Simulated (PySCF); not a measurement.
# C2N2PmS2 (Pm(NCS)2+): the cost of one run

The runs use PySCF 2.14.0; PBE0, Pm lcecp-1-SVP with ECP50, N def2-SVP, C def2-SVP, S def2-SVP; scalar-relativistic core potentials, no spin–orbit coupling.

1 further run of the same task is left out (for a known fault of the program).

**1. Starting geometry**

7 atoms, charge 1, spin multiplicity 1.

Bond lengths: Pm1–N2 2.390 Å, Pm1–N5 2.390 Å, N2–C3 1.190 Å, C3–S4 1.610 Å, N5–C6 1.190 Å, C6–S7 1.610 Å. Angles: N2–Pm1–N5 131.8°, Pm1–N2–C3 180.0°, N2–C3–S4 180.0°, Pm1–N5–C6 180.0°, N5–C6–S7 180.0°.

Coordinates:

```xyz
7
charge 1, multiplicity 1
Pm    0.0000    0.0000    0.0000
N     2.1816    0.0000    0.9763
C     3.2678    0.0000    1.4624
S     4.7373    0.0000    2.1201
N    -2.1816    0.0000    0.9763
C    -3.2678    0.0000    1.4624
S    -4.7373    0.0000    2.1201
```

Formal oxidation states: Pm +3. Each metal's 4 4f electrons lie in its core potential, so multiplicities, spins and levels count the valence alone.

**2. SCF at the start, singlet**

run.py (the lines that set the calculation)

```python
mol = gto.M(atom='''
Pm     0.00000     0.00000     0.00000
N      2.18160     0.00000     0.97630
C      3.26780     0.00000     1.46240
S      4.73730     0.00000     2.12010
N     -2.18160     0.00000     0.97630
C     -3.26780     0.00000     1.46240
S     -4.73730     0.00000     2.12010''',
    basis={'Pm': 'lcecp-1-SVP', 'N': 'def2-SVP', 'C': 'def2-SVP', 'S': 'def2-SVP'},
    ecp={'Pm': 'lcecp-1-SVP'},
    charge=1, spin=0)
mf = dft.RKS(mol, xc='PBE0')
mf.grids.atom_grid = (50, 194)  # f atoms: unpruned, at least (60, 302)
mf = mf.density_fit()  # fitting sets: Pm AutoAux, N def2-universal-JKFIT, C def2-universal-JKFIT, S def2-universal-JKFIT
mf.conv_tol = 1e-08; mf.max_cycle = 55
mf.kernel(dm0)  # dm0: free metal ions and neutral atoms
```

On the command line:

```console
> OMP_NUM_THREADS=2 python run.py
```

What time and memory should one allow on 2 threads of Arm Neoverse V1, shared host?

About 4.8 s, with a peak of 0.63 GiB.
